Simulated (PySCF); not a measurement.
# NEVPT2(8,5)/SBKJC (core potential) run of HBr (hydrogen bromide)

Aim: the energy change on altering one bond length of HBr (hydrogen bromide) at NEVPT2(8,5)/SBKJC (core potential), from 2 runs. Input form: a Python script.

The calculation is run with PySCF 2.14.0.

**1. The structure to begin with**

HBr has 2 atoms, charge 0, and is taken as a singlet. SMILES: `Br`. Geometry: relaxed at PBE0-D4/def2-TZVP.

Bond lengths: Br1–H2 1.420 Å.

**2. A single-point energy at NEVPT2(8,5)/SBKJC (core potential)**

The input, job.py:

```python
import numpy
from pyscf import gto, scf, mp, mcscf, mrpt

mol = gto.M(
    atom='''
Br  -0.603220   0.217960  -0.305050
H    0.603220  -0.217960   0.305050
''',
    verbose=4,
    ecp={'Br': 'sbkjc'},
    basis='sbkjc',
    max_memory=1860,
    charge=0,
)

hf = mol.RHF()
hf.conv_tol = 1e-10
hf.kernel()
if not hf.converged:
    hf = hf.newton().run(hf.mo_coeff, hf.mo_occ)

pt = mp.MP2(scf.addons.convert_to_uhf(hf)).run()
noons, natorbs = mcscf.addons.make_natural_orbitals(pt)
print('natural occupations', numpy.round(noons[:40], 4))
cas = mcscf.CASSCF(hf, 5, 8)
cas.fix_spin_(ss=0.0)
cas.natorb = True
cas.kernel(natorbs)
e_pt2 = mrpt.NEVPT(cas).kernel()
energy = cas.e_tot + e_pt2
print('Final energy', energy)
```

The run is started by

```bash
OMP_NUM_THREADS=1 python job.py
```

The program printed:

```text
PySCF version 2.14.0

[INPUT] num. atoms = 2
[INPUT] num. electrons = 8
[INPUT] charge = 0
[INPUT] spin (= nelec alpha-beta = 2S) = 0
[INPUT] symmetry False subgroup None
[INPUT] Mole.unit = angstrom
[INPUT] Symbol           X                Y                Z      unit          X                Y                Z       unit  Magmom
[INPUT]  1 Br    -0.603220000000   0.217960000000  -0.305050000000 AA   -1.139920592860   0.411884706110  -0.576460954299 Bohr   0.0
[INPUT]  2 H      0.603220000000  -0.217960000000   0.305050000000 AA    1.139920592860  -0.411884706110   0.576460954299 Bohr   0.0

nuclear repulsion = 2.60775000272955
number of shells = 6
number of NR pGTOs = 23
number of NR cGTOs = 10
basis = sbkjc
ecp = {'Br': 'sbkjc'}

[... 33 lines left out ...]
converged SCF energy = -13.7053124581192
[... 32 lines left out ...]
sorting_mo_energy = False
[... 18 lines left out ...]
1-step CASSCF converged in   2 macro ( 14 JK   4 micro) steps
[... 2 lines left out ...]
Natural orbital (expansion on meta-Lowdin AOs) in CAS space
[... 11 lines left out ...]
CASSCF energy = -13.7263930665408
[... 2 lines left out ...]
******** <class 'pyscf.mrpt.nevpt2.NEVPT'> ********
NEVPT2 (4e+4e, 5o), ncore = 0, nvir = 5
root = 0
Natural occ [1.99969862 1.99969862 1.99948634 1.96646933 0.03464709]
Natural orbital (expansion on meta-Lowdin AOs) in CAS space
               #1        #2        #3        #4        #5
0 Br 4s          0.00000  -0.00000  -0.96600  -0.08047   0.21991
0 Br 5s          0.00000  -0.00000  -0.07202  -0.08580   0.12657
0 Br 4px         0.44843  -0.25400   0.07492   0.63131   0.55079
[... 6 lines of this table left out ...]
1 H 2s          -0.00000   0.00000   0.01218  -0.02699   0.15393
<CAS-nat-orb|mo-hf>  1      3        0.93408010
<CAS-nat-orb|mo-hf>  2      4        0.93408010
<CAS-nat-orb|mo-hf>  3      1       -0.96705233
<CAS-nat-orb|mo-hf>  4      2        0.96701405
<CAS-nat-orb|mo-hf>  5      5       -0.89559902
Sr    (-1)',   E = -0.00470310198365
Si    (+1)',   E = -0.00000000000000
Sijrs (0)  ,   E = 0.00000000000000
Sijr  (+1) ,   E = -0.00000000000000
Srsi  (-1) ,   E = -0.00000000000000
Srs   (-2) ,   E = -0.00976993933391
Sij   (+2) ,   E = 0.00000000000000
Sir   (0)' ,   E = -0.00000000000000
Nevpt2 Energy = -0.014473041317567
Final energy -13.740866107858391
```

Wall time 0.95 s (1 thread of Arm Neoverse V1, shared host); peak memory 0.12 GiB.

**3. The distorted shape at the same level**

The input, calc.py:

```python
import numpy
from pyscf import gto, scf, mp, mcscf, mrpt

molecule = gto.M(
    atom='''
Br    -3.875662     1.400383    -1.959933
H      1.139921    -0.411885     0.576461
''',
    spin=0,
    unit='bohr',
    ecp={'Br': 'sbkjc'},
    max_memory=1860,
    basis='sbkjc',
    verbose=4,
)

calc0 = molecule.RHF()
calc0.conv_tol = 1e-10
calc0.kernel()
if not calc0.converged:
    calc0 = calc0.newton().run(calc0.mo_coeff, calc0.mo_occ)

pt = mp.MP2(scf.addons.convert_to_uhf(calc0)).run()
noons, natorbs = mcscf.addons.make_natural_orbitals(pt)
print('natural occupations', numpy.round(noons[:40], 4))
cas = mcscf.CASSCF(calc0, 5, 8)
cas.fix_spin_(ss=0.0)
cas.natorb = True
cas.kernel(natorbs)
e_pt2 = mrpt.NEVPT(cas).kernel()
energy = cas.e_tot + e_pt2
print('E = %.10f Eh' % energy)
```

The run is started by

```bash
OMP_NUM_THREADS=1 python calc.py
```

The program printed:

```text
PySCF version 2.14.0

[INPUT] num. atoms = 2
[INPUT] num. electrons = 8
[INPUT] charge = 0
[INPUT] spin (= nelec alpha-beta = 2S) = 0
[INPUT] symmetry False subgroup None
[INPUT] Mole.unit = bohr
[INPUT] Symbol           X                Y                Z      unit          X                Y                Z       unit  Magmom
[INPUT]  1 Br    -2.050912007629   0.741050770160  -1.037151878530 AA   -3.875662000000   1.400383000000  -1.959933000000 Bohr   0.0
[INPUT]  2 H      0.603220215449  -0.217960155520   0.305050024184 AA    1.139921000000  -0.411885000000   0.576461000000 Bohr   0.0

nuclear repulsion = 1.18535690628751
number of shells = 6
number of NR pGTOs = 23
number of NR cGTOs = 10
basis = sbkjc
ecp = {'Br': 'sbkjc'}

[... 35 lines left out ...]
converged SCF energy = -13.499774948509
[... 32 lines left out ...]
sorting_mo_energy = False
[... 20 lines left out ...]
1-step CASSCF converged in   3 macro ( 18 JK   7 micro) steps
[... 2 lines left out ...]
Natural orbital (expansion on meta-Lowdin AOs) in CAS space
[... 11 lines left out ...]
CASSCF energy = -13.6262809032996
[... 2 lines left out ...]
******** <class 'pyscf.mrpt.nevpt2.NEVPT'> ********
NEVPT2 (4e+4e, 5o), ncore = 0, nvir = 5
root = 0
Natural occ [1.99995919 1.99995919 1.99991318 1.28393141 0.71623702]
Natural orbital (expansion on meta-Lowdin AOs) in CAS space
               #1        #2        #3        #4        #5
0 Br 4s          0.00000   0.00000  -0.99658  -0.01330  -0.01541
0 Br 5s          0.00000   0.00000  -0.08011   0.00241   0.00597
0 Br 4px         0.51588  -0.01758   0.00098   0.59026  -0.59309
[... 6 lines of this table left out ...]
1 H 2s           0.00000   0.00000  -0.00589   0.05834   0.02849
<CAS-nat-orb|mo-hf>  1      2       -0.98479530
<CAS-nat-orb|mo-hf>  2      3        0.98479530
<CAS-nat-orb|mo-hf>  3      1       -0.99972566
<CAS-nat-orb|mo-hf>  4      4        0.99277652
<CAS-nat-orb|mo-hf>  5      5        0.99267028
Sr    (-1)',   E = -0.00153058818155
Si    (+1)',   E = -0.00000000000000
Sijrs (0)  ,   E = 0.00000000000000
Sijr  (+1) ,   E = -0.00000000000000
Srsi  (-1) ,   E = -0.00000000000000
Srs   (-2) ,   E = -0.00896627767737
Sij   (+2) ,   E = 0.00000000000000
Sir   (0)' ,   E = -0.00000000000000
Nevpt2 Energy = -0.010496865858922
E = -13.6367777692 Eh
```

Wall time 1 s (1 thread of Arm Neoverse V1, shared host); peak memory 0.12 GiB.

**4. What came out**

Level: NEVPT2(8,5)/SBKJC (core potential).

```
                                                          quantity         value
                                         first shape: total energy  -13.74087 Eh
                 first shape: dipole moment (Hartree–Fock density)        1.52 D
                  first shape: HOMO energy (Hartree–Fock orbitals)     -11.83 eV
                  first shape: LUMO energy (Hartree–Fock orbitals)       4.29 eV
                first shape: HOMO–LUMO gap (Hartree–Fock orbitals)      16.11 eV
                                     distorted shape: total energy  -13.63678 Eh
             distorted shape: dipole moment (Hartree–Fock density)        3.36 D
              distorted shape: HOMO energy (Hartree–Fock orbitals)     -10.16 eV
              distorted shape: LUMO energy (Hartree–Fock orbitals)      -3.88 eV
            distorted shape: HOMO–LUMO gap (Hartree–Fock orbitals)       6.28 eV
energy change with the Br1–H2 bond stretched from 1.420 to 3.125 Å      2.832 eV
```

In words: With the Br1–H2 bond stretched from 1.420 to 3.125 Å the energy rises by 2.83 eV (273 kJ/mol). The first shape isn't relaxed at this level, so the change isn't measured from a minimum. 
